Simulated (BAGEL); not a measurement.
# RI-MP2/cc-pVDZ (density fitting with qzvpp-jkfit) run of C2H3BClO− (SMILES C#C[BH-](O)Cl)

What is the energy change on altering one bond length of C2H3BClO− at RI-MP2/cc-pVDZ (density fitting with qzvpp-jkfit)? 

The calculation is run with BAGEL 1.2.2.

4 further runs of the same task are left out: 4 that didn't finish.

**1. The molecule**

C2H3BClO−: 8 atoms, total charge -1, spin state singlet. As SMILES, `C#C[BH-](O)Cl`. The coordinates come from a GFN2-xTB relaxation. This is one conformer, not always the lowest.

Bond lengths: C1–C2 1.203 Å, C2–B3 1.570 Å, B3–O4 1.436 Å, B3–Cl5 2.007 Å, C1–H6 1.056 Å, B3–H7 1.198 Å, O4–H8 0.957 Å. Angles: C1–C2–B3 178.0°, C2–B3–O4 114.7°, C2–B3–Cl5 102.6°, O4–B3–Cl5 108.3°, C2–C1–H6 179.0°, C2–B3–H7 114.5°, O4–B3–H7 110.9°, Cl5–B3–H7 104.7°, B3–O4–H8 109.5°.

**2. The energy at RI-MP2/cc-pVDZ (density fitting with qzvpp-jkfit)**

mp2.json

```json
{ "bagel" : [

{
  "title" : "molecule",
  "basis" : "cc-pvdz.json",
  "df_basis" : "qzvpp-jkfit",
  "angstrom" : true,
  "geometry" : [
    { "atom" : "C", "xyz" : [   -0.196040,    1.124900,    1.618570 ] },
    { "atom" : "C", "xyz" : [    0.107710,    0.494530,    0.640580 ] },
    { "atom" : "B", "xyz" : [    0.454340,   -0.348130,   -0.637670 ] },
    { "atom" : "O", "xyz" : [   -0.100980,   -1.672050,   -0.652340 ] },
    { "atom" : "Cl", "xyz" : [   -0.406480,    0.712710,   -2.107740 ] },
    { "atom" : "H", "xyz" : [   -0.449160,    1.690210,    2.474070 ] },
    { "atom" : "H", "xyz" : [    1.618170,   -0.369320,   -0.918960 ] },
    { "atom" : "H", "xyz" : [   -1.027560,   -1.632840,   -0.416520 ] }
  ]
},
{ "title" : "hf", "charge" : -1 },
{ "title" : "mp2", "charge" : -1, "ncore" : 9 }

]}
```

The basis set cc-pVDZ is read from a file made from the Basis Set Exchange's data (not shown).

Command:

```bash
$ BAGEL_NUM_THREADS=1 BAGEL mp2.json > mp2.out
```

Output:

```text
* using 1 threads per process

  ===============================================================
  ===============================================================

  *** Geometry ***

  { "atom" : "C", "xyz" : [     -0.370462,      2.125753,      3.058654 ] },
  { "atom" : "C", "xyz" : [      0.203542,      0.934526,      1.210521 ] },
  { "atom" : "B", "xyz" : [      0.858578,     -0.657870,     -1.205022 ] },
  { "atom" : "O", "xyz" : [     -0.190825,     -3.159717,     -1.232744 ] },
  { "atom" : "Cl", "xyz" : [     -0.768136,      1.346827,     -3.983051 ] },
  { "atom" : "H", "xyz" : [     -0.848789,      3.194034,      4.675315 ] },
  { "atom" : "H", "xyz" : [      3.057898,     -0.697914,     -1.736583 ] },
  { "atom" : "H", "xyz" : [     -1.941807,     -3.085620,     -0.787109 ] },

  Number of auxiliary basis functions:      484

  Since a DF basis is specified, we compute 2- and 3-index integrals:
    o Being stored without compression. Storage requirement is 0.031 GB

  Number of basis functions:       89
  Number of electrons      :       45

    * METHOD: MOLECULE                             0.20

  *** RHF ***

  === Nuclear Repulsion ===
   174.3317996833

      * DIIS with orbital gradients will be used.

  === RHF iteration (cc-pvdz.json) ===
      0       -636.35168113          0.01647661           0.06
      1       -636.53383549          0.00987018           0.06
      2       -636.59951307          0.00174179           0.06
      3       -636.60172521          0.00056081           0.06
      4       -636.60195088          0.00015923           0.06
      5       -636.60196603          0.00004801           0.06
      6       -636.60196806          0.00001427           0.06
      7       -636.60196837          0.00000343           0.06
      8       -636.60196839          0.00000200           0.06
      9       -636.60196840          0.00000112           0.06
     10       -636.60196840          0.00000046           0.06
     11       -636.60196840          0.00000022           0.06
     12       -636.60196840          0.00000009           0.06
     13       -636.60196840          0.00000003           0.06
     14       -636.60196840          0.00000001           0.06
    * SCF iteration converged.

    * Permanent dipole moment:
           (    0.657147,    -0.101046,    -0.856130) a.u.

    * METHOD: HF                                   0.99

  *** RHF ***

  === Nuclear Repulsion ===
   174.3317996833

      * DIIS with orbital gradients will be used.

  === RHF iteration (cc-pvdz.json) ===
      0       -636.60196840          0.00000000           0.05
    * SCF iteration converged.

    * Permanent dipole moment:
           (    0.657147,    -0.101046,    -0.856130) a.u.

  === DF-MP2 calculation ===

    * freezing 9 orbitals
    * 3-index integral transformation done
    * assembly done

      MP2 correlation energy:   -0.6705990969      0.04

      MP2 total energy:       -637.2725674958

    * METHOD: MP2                                  0.17

  ===============================================================
```

Wall time 1.5 s (1 thread of Arm Neoverse V2, shared host); peak memory 0.12 GiB.

**3. The distorted shape at the same level**

input.json

```json
{ "bagel": [

{
  "title": "molecule",
  "basis": "cc-pvdz.json",
  "df_basis": "qzvpp-jkfit",
  "angstrom": true,
  "geometry": [
    { "atom": "C", "xyz": [       0.836945,      -0.148109,       3.382655 ] },
    { "atom": "C", "xyz": [       1.140695,      -0.778479,       2.404665 ] },
    { "atom": "B", "xyz": [       1.487325,      -1.621139,       1.126415 ] },
    { "atom": "O", "xyz": [       0.932005,      -2.945059,       1.111745 ] },
    { "atom": "Cl", "xyz": [      -0.406480,       0.712710,      -2.107740 ] },
    { "atom": "H", "xyz": [       0.583825,       0.417201,       4.238155 ] },
    { "atom": "H", "xyz": [       2.651155,      -1.642329,       0.845125 ] },
    { "atom": "H", "xyz": [       0.005425,      -2.905849,       1.347565 ] }
  ]
},

{ "title": "hf", "charge": -1 },

{ "title": "mp2", "charge": -1, "ncore": 9 }

]}
```

The basis set cc-pVDZ is read from a file made from the Basis Set Exchange's data (not shown).

Command:

```bash
$ BAGEL_NUM_THREADS=1 BAGEL input.json > input.out
```

Output:

```text
* using 1 threads per process

  ===============================================================
  ===============================================================

  *** Geometry ***

  { "atom" : "C", "xyz" : [      1.581597,     -0.279885,      6.392292 ] },
  { "atom" : "C", "xyz" : [      2.155601,     -1.471112,      4.544158 ] },
  { "atom" : "B", "xyz" : [      2.810637,     -3.063509,      2.128616 ] },
  { "atom" : "O", "xyz" : [      1.761234,     -5.565355,      2.100894 ] },
  { "atom" : "Cl", "xyz" : [     -0.768136,      1.346827,     -3.983051 ] },
  { "atom" : "H", "xyz" : [      1.103269,      0.788396,      8.008952 ] },
  { "atom" : "H", "xyz" : [      5.009957,     -3.103552,      1.597055 ] },
  { "atom" : "H", "xyz" : [      0.010252,     -5.491259,      2.546529 ] },

  Number of auxiliary basis functions:      484

  Since a DF basis is specified, we compute 2- and 3-index integrals:
    o Being stored without compression. Storage requirement is 0.031 GB

  Number of basis functions:       89
  Number of electrons      :       45

    * METHOD: MOLECULE                             0.20

  *** RHF ***

  === Nuclear Repulsion ===
   133.9984831090

      * DIIS with orbital gradients will be used.

  === RHF iteration (cc-pvdz.json) ===
      0       -636.29106781          0.01561761           0.06
      1       -636.48087985          0.01010696           0.06
      2       -636.54955902          0.00171043           0.06
      3       -636.55188519          0.00043569           0.06
      4       -636.55212302          0.00009840           0.06
      5       -636.55213659          0.00003687           0.06
      6       -636.55213901          0.00001671           0.06
      7       -636.55213956          0.00000831           0.06
      8       -636.55213970          0.00000480           0.06
      9       -636.55213973          0.00000213           0.06
     10       -636.55213974          0.00000067           0.06
     11       -636.55213974          0.00000032           0.06
     12       -636.55213974          0.00000012           0.06
     13       -636.55213974          0.00000004           0.05
     14       -636.55213974          0.00000002           0.06
     15       -636.55213974          0.00000001           0.06
    * SCF iteration converged.

    * Permanent dipole moment:
           (   -0.940546,     1.950186,    -4.515428) a.u.

    * METHOD: HF                                   1.03

  *** RHF ***

  === Nuclear Repulsion ===
   133.9984831090

      * DIIS with orbital gradients will be used.

  === RHF iteration (cc-pvdz.json) ===
      0       -636.55213974          0.00000001           0.05
    * SCF iteration converged.

    * Permanent dipole moment:
           (   -0.940546,     1.950186,    -4.515428) a.u.

  === DF-MP2 calculation ===

    * freezing 9 orbitals
    * 3-index integral transformation done
    * assembly done

      MP2 correlation energy:   -0.6531258789      0.04

      MP2 total energy:       -637.2052656208

    * METHOD: MP2                                  0.16

  ===============================================================
```

Run time: 1.6 s. Hardware: 1 thread of Arm Neoverse V2, shared host; peak memory 0.12 GiB.

**4. Summary of results**

At RI-MP2/cc-pVDZ (density fitting with qzvpp-jkfit), 9 core orbitals frozen:

```
                                                          quantity          value
                                         first shape: total energy  -637.27257 Eh
          first shape: correlation energy (9 core orbitals frozen)     -670.6 mEh
                                     distorted shape: total energy  -637.20527 Eh
      distorted shape: correlation energy (9 core orbitals frozen)     -653.1 mEh
energy change with the B3–Cl5 bond stretched from 2.007 to 4.415 Å       1.831 eV
```

With the B3–Cl5 bond stretched from 2.007 to 4.415 Å the energy rises by 1.83 eV (42 kcal/mol). The first shape isn't relaxed at this level, so the change isn't measured from a minimum.
